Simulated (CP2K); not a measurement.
**PM3 run of C3H4Se (SMILES C#CC[SeH])**

What is the energy difference between two shapes of C3H4Se at PM3? 

Program for the calculation: CP2K 2026.2.

3 further runs of the same task are left out: 3 set aside as unsound or not needed.

**1. The system as given**

C3H4Se: 8 atoms, total charge 0, spin state singlet. SMILES: `C#CC[SeH]`. The shape comes from GFN2-xTB, which is rough for such elements, and wasn't checked as a minimum. This is one conformer, not always the lowest.

Bond lengths: C1–C2 1.198 Å, C2–C3 1.435 Å, C3–Se4 2.005 Å, C1–H5 1.049 Å, C3–H6 1.092 Å, C3–H7 1.092 Å, Se4–H8 1.452 Å. Angles: C1–C2–C3 178.6°, C2–C3–Se4 110.5°, C2–C1–H5 178.2°, C2–C3–H6 110.9°, C2–C3–H7 110.8°, Se4–C3–H6 106.8°, Se4–C3–H7 106.9°, C3–Se4–H8 93.3°, H6–C3–H7 110.8°.

**2. Energy and forces at PM3**

molecule.inp reads:

```
&GLOBAL
 PROJECT_NAME molecule
 RUN_TYPE ENERGY_FORCE
 PRINT_LEVEL MEDIUM
&END GLOBAL
&FORCE_EVAL
 METHOD QUICKSTEP
 &DFT
  CHARGE 0
  MULTIPLICITY 1
  &QS
   METHOD PM3
   EPS_DEFAULT 1.0E-10
   &SE
    &COULOMB
     CUTOFF [angstrom] 50
     RC_RANGE [angstrom] 0
    &END COULOMB
    &EXCHANGE
     CUTOFF [angstrom] 50
     RC_RANGE [angstrom] 0
    &END EXCHANGE
   &END SE
  &END QS
  &POISSON
   PERIODIC NONE
   POISSON_SOLVER ANALYTIC
  &END POISSON
  # self-consistent field
  &SCF
   SCF_GUESS ATOMIC
   EPS_SCF 1.0E-06
   MAX_SCF 100
   ADDED_MOS 4
   &DIAGONALIZATION
    ALGORITHM STANDARD
   &END DIAGONALIZATION
   &MIXING
    METHOD DIRECT_P_MIXING
    ALPHA 0.4
   &END MIXING
  &END SCF
  &PRINT
   &MOMENTS
    PERIODIC F
    REFERENCE COM
    MAX_MOMENT 1
   &END MOMENTS
   &MO ON
    ENERGIES T
    OCCUPATION_NUMBERS T
    NDIGITS 6
    &EACH
     QS_SCF 0
    &END EACH
    ADD_LAST NUMERIC
   &END MO
   &HIRSHFELD OFF
   &END HIRSHFELD
  &END PRINT
 &END DFT
 # atoms, cell and kinds
 &SUBSYS
  # vacuum box
  &CELL
   ABC [angstrom] 12.6 15.1 13.2
   PERIODIC NONE
  &END CELL
  &COORD
   C     -0.717400     1.675880    -1.096100
   C     -0.214590     0.854030    -0.384140
   C      0.373500    -0.156570     0.447980
   Se    -0.309140    -1.970960    -0.064390
   H     -1.143380     2.419270    -1.700960
   H      0.105680    -0.002390     1.495380
   H      1.458370    -0.178370     0.324190
   H      0.446960    -2.640880     0.978040
  &END COORD
  &TOPOLOGY
   &CENTER_COORDINATES
   &END CENTER_COORDINATES
  &END TOPOLOGY
 &END SUBSYS
 # extra output
 &PRINT
  &FORCES ON
  &END FORCES
 &END PRINT
&END FORCE_EVAL
```

The run is started by

```console
OMP_NUM_THREADS=1 cp2k.psmp molecule.inp > molecule.out
```

Standard output:

```text
CP2K| version string:                                       CP2K version 2026.2
 CP2K| Input file name                                              molecule.inp

 GLOBAL| Basis set file name                                           BASIS_SET
 GLOBAL| Potential file name                                           POTENTIAL
 GLOBAL| Coordinate file name                                      __STD_INPUT__
 GLOBAL| Method name                                                        CP2K
 GLOBAL| Project name                                                   molecule
 GLOBAL| Run type                                                   ENERGY_FORCE
 GLOBAL| FFT library                                                       FFTW3
 GLOBAL| Diagonalization library                                       ScaLAPACK
 GLOBAL| Global print level                                               MEDIUM
 GLOBAL| Total number of message passing processes                             1
 GLOBAL| Number of threads for this process                                    1
 GLOBAL| CPU model name                                                  UNKNOWN

 CELL| Volume [angstrom^3]:                                          2511.432000
 CELL| Vector a [angstrom]:      12.600     0.000     0.000   |a| =    12.600000
 CELL| Vector b [angstrom]:       0.000    15.100     0.000   |b| =    15.100000
 CELL| Vector c [angstrom]:       0.000     0.000    13.200   |c| =    13.200000
 CELL| Angle (b,c), alpha [degree]:                                    90.000000
 CELL| Angle (a,c), beta  [degree]:                                    90.000000
 CELL| Angle (a,b), gamma [degree]:                                    90.000000
 CELL| Numerically orthorhombic:                                             YES
 CELL| Periodicity                                                          NONE

 GENERATE|  Preliminary Number of Bonds generated:                             0
 GENERATE|  Achieved consistency in connectivity generation.

                                   2008 - 2015

 SEMIEMPIRICAL|                             Coulomb Integral cutoff/taper values
 SEMIEMPIRICAL| Cutoff [a.u.]                                             94.486
 SEMIEMPIRICAL| Taper  [a.u.]                                             94.486
 SEMIEMPIRICAL| Range  [a.u.]                                              0.000

 SEMIEMPIRICAL|                            Exchange Integral cutoff/taper values
 SEMIEMPIRICAL| Cutoff [a.u.]                                             94.486
 SEMIEMPIRICAL| Taper  [a.u.]                                             94.486
 SEMIEMPIRICAL| Range  [a.u.]                                              0.000

 ATOMIC KIND INFORMATION

  1. Atomic kind: C                                     Number of atoms:       3

     Orbital Basis Set                                             Carbon_STO-6G

       Number of orbital shell sets:                                           2
       Number of orbital shells:                                               2
       Number of primitive Cartesian functions:                               12
       Number of Cartesian basis functions:                                    4
       Number of spherical basis functions:                                    4
       Norm type:                                                              2

     AE Potential information for                                         Carbon
       Gaussian exponent of the core charge distribution:               3.373250
       Electronic configuration (s p d ...):                       2   2   0   0

  2. Atomic kind: Se                                    Number of atoms:       1

     Orbital Basis Set                                           Selenium_STO-6G

       Number of orbital shell sets:                                           2
       Number of orbital shells:                                               2
       Number of primitive Cartesian functions:                               12
       Number of Cartesian basis functions:                                    4
       Number of spherical basis functions:                                    4
       Norm type:                                                              2

     AE Potential information for                                       Selenium
       Gaussian exponent of the core charge distribution:               1.486326
       Electronic configuration (s p d ...):                       2   4   0   0

  3. Atomic kind: H                                     Number of atoms:       4

     Orbital Basis Set                                           Hydrogen_STO-6G

       Number of orbital shell sets:                                           1
       Number of orbital shells:                                               1
       Number of primitive Cartesian functions:                                6
       Number of Cartesian basis functions:                                    1
       Number of spherical basis functions:                                    1
       Norm type:                                                              2

     AE Potential information for                                       Hydrogen
       Gaussian exponent of the core charge distribution:              12.500000
       Electronic configuration (s p d ...):                       1   0   0   0

 MOLECULE KIND INFORMATION

 All atoms are their own molecule, skipping detailed information

 TOTAL NUMBERS AND MAXIMUM NUMBERS

  Total number of            - Atomic kinds:                                   3
                             - Atoms:                                          8
                             - Shell sets:                                    12
                             - Shells:                                        12
                             - Primitive Cartesian functions:                 72
                             - Cartesian basis functions:                     20
                             - Spherical basis functions:                     20

  Maximum angular momentum of the orbital basis functions:                     1

 MODULE QUICKSTEP: ATOMIC COORDINATES IN ANGSTROM

   Atom Kind Element         X             Y             Z       Z(eff)     Mass
      1    1 C     6      5.425105      9.336685      5.606690   4.0000  12.0107
      2    1 C     6      5.927915      8.514835      6.318650   4.0000  12.0107
      3    1 C     6      6.516005      7.504235      7.150770   4.0000  12.0107
      4    2 Se   34      5.833365      5.689845      6.638400   6.0000  78.9600
      5    3 H     1      4.999125     10.080075      5.001830   1.0000   1.0079
      6    3 H     1      6.248185      7.658415      8.198170   1.0000   1.0079
      7    3 H     1      7.600875      7.482435      7.026980   1.0000   1.0079
      8    3 H     1      6.589465      5.019925      7.680830   1.0000   1.0079

 SCF PARAMETERS         Density guess:                                    ATOMIC
                        --------------------------------------------------------
                        max_scf:                                             100
                        max_scf_history:                                       0
                        max_diis:                                              4
                        --------------------------------------------------------
                        eps_scf:                                        1.00E-06
                        eps_scf_history:                                0.00E+00
                        eps_diis:                                       1.00E-01
                        eps_eigval:                                     1.00E-05
                        --------------------------------------------------------
                        level_shift [a.u.]:                             0.000000
                        added MOs                                         4    0
                        --------------------------------------------------------
                        Mixing method:                           DIRECT_P_MIXING
                        --------------------------------------------------------
                        No outer SCF

 PW_GRID| Information for grid number                                          1
 PW_GRID| Cutoff [a.u.]                                                      1.0
 PW_GRID| spherical cutoff:                                                   NO
 PW_GRID|   Bounds   1             -6       5                Points:          12
 PW_GRID|   Bounds   2             -7       7                Points:          15
 PW_GRID|   Bounds   3             -6       5                Points:          12
 PW_GRID| Volume element (a.u.^3)   7.846         Volume (a.u.^3)     16947.9834
 PW_GRID| Grid span                                                    FULLSPACE

 POISSON| Solver                                                        ANALYTIC
 POISSON| Periodicity                                                       NONE

 Extrapolation method: initial_guess

 Number of electrons:                                                         22
 Number of occupied orbitals:                                                 11
 Number of molecular orbitals:                                                15

 Number of orbital functions:                                                 20
 Number of independent orbital functions:                                     20

 SCF WAVEFUNCTION OPTIMIZATION

  Step     Update method      Time    Convergence         Total energy    Change
  ------------------------------------------------------------------------------
     1 P_Mix/Diag. 0.40E+00    0.0     0.76724138       -17.1379558283 -1.71E+01
     2 P_Mix/Diag. 0.40E+00    0.0     0.48445482       -18.8295436820 -1.69E+00
     3 P_Mix/Diag. 0.40E+00    0.0     0.30092772       -20.1051731772 -1.28E+00
     4 P_Mix/Diag. 0.40E+00    0.0     0.18642700       -20.9694597846 -8.64E-01
     5 P_Mix/Diag. 0.40E+00    0.0     0.13827130       -21.5253930821 -5.56E-01
     6 P_Mix/Diag. 0.40E+00    0.0     0.10382871       -21.8731368297 -3.48E-01
     7 P_Mix/Diag. 0.40E+00    0.0     0.07651185       -22.0872309608 -2.14E-01
     8 DIIS/Diag.  0.29E-02    0.0     0.08045608       -22.2178191958 -1.31E-01
     9 DIIS/Diag.  0.53E-03    0.0     0.00329634       -22.4174895989 -2.00E-01
    10 DIIS/Diag.  0.50E-03    0.0     0.00715542       -22.4174897939 -1.95E-07
    11 DIIS/Diag.  0.15E-02    0.0     0.00501826       -22.4174784571  1.13E-05
    12 DIIS/Diag.  0.13E-03    0.0     0.00064727       -22.4174909804 -1.25E-05
    13 DIIS/Diag.  0.59E-05    0.0     0.00002008       -22.4174912046 -2.24E-07
    14 DIIS/Diag.  0.26E-05    0.0     0.00000728       -22.4174912053 -7.62E-10
    15 DIIS/Diag.  0.63E-06    0.0     0.00000169       -22.4174912055 -1.10E-10
    16 DIIS/Diag.  0.15E-06    0.0     0.00000021       -22.4174912055 -4.68E-12

  *** SCF run converged in    16 steps ***

  Core-core repulsion energy [eV]:                           1108.05847681545765
  Core Hamiltonian energy [eV]:                              -933.90358871860758
  Two-electron integral energy [eV]:                        -1568.33169277928278
  Electronic energy [eV]:                                   -1718.06943510824885

  Total energy [eV]:                                         -610.01095829279120

  Atomic reference energy [eV]:                               612.38141625294338
  Heat of formation [kcal/mol]:                                54.66406350461914

 MO| EIGENVALUES AND OCCUPATION NUMBERS
 MO|
 MO|  Index      Eigenvalue [a.u.]        Eigenvalue [eV]             Occupation
 MO|      1              -1.253724             -34.115570               2.000000
 MO|      2              -1.018521             -27.715353               2.000000
 MO|      3              -0.716008             -19.483557               2.000000
 MO|      4              -0.662530             -18.028356               2.000000
 MO|      5              -0.598169             -16.277015               2.000000
 MO|      6              -0.579262             -15.762519               2.000000
 MO|      7              -0.529004             -14.394934               2.000000
 MO|      8              -0.431862             -11.751553               2.000000
 MO|      9              -0.416997             -11.347052               2.000000
 MO|     10              -0.391459             -10.652147               2.000000
 MO|     11              -0.345208              -9.393583               2.000000
 MO|     12              -0.034508              -0.938999               0.000000
 MO|     13               0.002060               0.056055               0.000000
 MO|     14               0.055782               1.517900               0.000000
 MO|     15               0.066603               1.812368               0.000000
 MO| Sum:                                                              22.000000
 MO| E(Fermi):           -0.345208 a.u.         -9.393583 eV
 MO| Band gap:            0.310700 a.u.          8.454584 eV

 POPULATION ANALYSIS

  # Atom   Element   Kind        Atomic population                    Net charge
       1      C         1                 4.132087                     -0.132087
       2      C         1                 4.195481                     -0.195481
       3      C         1                 4.007323                     -0.007323
       4      Se        2                 6.001703                     -0.001703
       5      H         3                 0.804277                      0.195723
       6      H         3                 0.911645                      0.088355
       7      H         3                 0.910997                      0.089003
       8      H         3                 1.036488                     -0.036488
 # Total charge                          22.000000                     -0.000000

 SE_DIPOLE| Dipole type                                             non-periodic
 SE_DIPOLE| Moment [a.u.]          -0.37670999      -0.45306838      -0.38096701
 SE_DIPOLE| Moment [Debye]         -0.95750120      -1.15158485      -0.96832145
 SE_DIPOLE| Derivative [a.u.]       0.00000000       0.00000000       0.00000000

 ENERGY| Total FORCE_EVAL ( QS ) energy [hartree]            -22.417491205461705

 FORCES| Atomic forces [hartree/bohr]
 FORCES|   Atom     x               y               z               |f|
 FORCES|      1  1.16340899E-02 -1.48482036E-02  1.63371995E-02   2.49544642E-02
 FORCES|      2 -2.98250485E-03 -1.19822473E-02 -2.30640408E-03   1.25614125E-02
 FORCES|      3 -1.03869965E-02  2.69739796E-03 -1.21815562E-02   1.62344067E-02
 FORCES|      4  9.80974365E-04  1.75782460E-02 -1.70240483E-03   1.76877139E-02
 FORCES|      5 -5.41629360E-03  7.61596191E-03 -7.59526063E-03   1.20427196E-02
 FORCES|      6  6.94188575E-04  1.82106586E-03  4.48313489E-03   4.88842276E-03
 FORCES|      7  4.49465517E-03  1.13716947E-03  1.09861819E-03   4.76466593E-03
 FORCES|      8  9.81886915E-04 -4.01939032E-03  1.86667321E-03   4.53917056E-03
 FORCES| Sum    -4.09394740E-16  1.49186219E-16  0.00000000E+00
 FORCES| Total atomic force                                       4.35729941E-16

 MEMORY| Estimated peak process memory [MiB]                                 138

 -------------------------------------------------------------------------------
 ----                             MULTIGRID INFO                            ----
 -------------------------------------------------------------------------------
 total grid count     :           930              cutoff [a.u.]            1.00

 -------------------------------------------------------------------------------
 -                                                                             -
 -                                T I M I N G                                  -
 -                                                                             -
 -------------------------------------------------------------------------------
 SUBROUTINE                       CALLS  ASD         SELF TIME        TOTAL TIME
                                MAXIMUM       AVERAGE  MAXIMUM  AVERAGE  MAXIMUM
 CP2K                                 1  1.0    0.002    0.002    0.025    0.025
 qs_forces                            1  2.0    0.000    0.000    0.020    0.020
 qs_energies                          1  3.0    0.000    0.000    0.019    0.019
 scf_env_do_scf                       1  4.0    0.000    0.000    0.017    0.017
 scf_env_do_scf_inner_loop           16  5.0    0.002    0.002    0.017    0.017
 qs_scf_new_mos                      16  6.0    0.000    0.000    0.011    0.011
 calculate_dm_sparse                 16  7.0    0.000    0.000    0.007    0.007
 cp_dbcsr_plus_fm_fm_t               16  8.0    0.000    0.000    0.007    0.007
 dbcsr_multiply_generic              16  9.0    0.000    0.000    0.005    0.005
 rebuild_ks_matrix                   17  6.8    0.000    0.000    0.004    0.004
 build_se_fock_matrix                17  7.8    0.000    0.000    0.004    0.004
 qs_ks_update_qs_env                 16  6.0    0.000    0.000    0.003    0.003
 build_fock_matrix_coulomb           17  8.8    0.001    0.001    0.003    0.003
 make_m2s                            32 10.0    0.000    0.000    0.003    0.003
 qs_init_subsys                       1  2.0    0.000    0.000    0.002    0.002
 -------------------------------------------------------------------------------

 -------------------------------------------------------------------------------
```

Run time: 0.22 s. Hardware: 1 thread of Arm Neoverse V2, shared host.

(Part 1 of 2 ends here.)
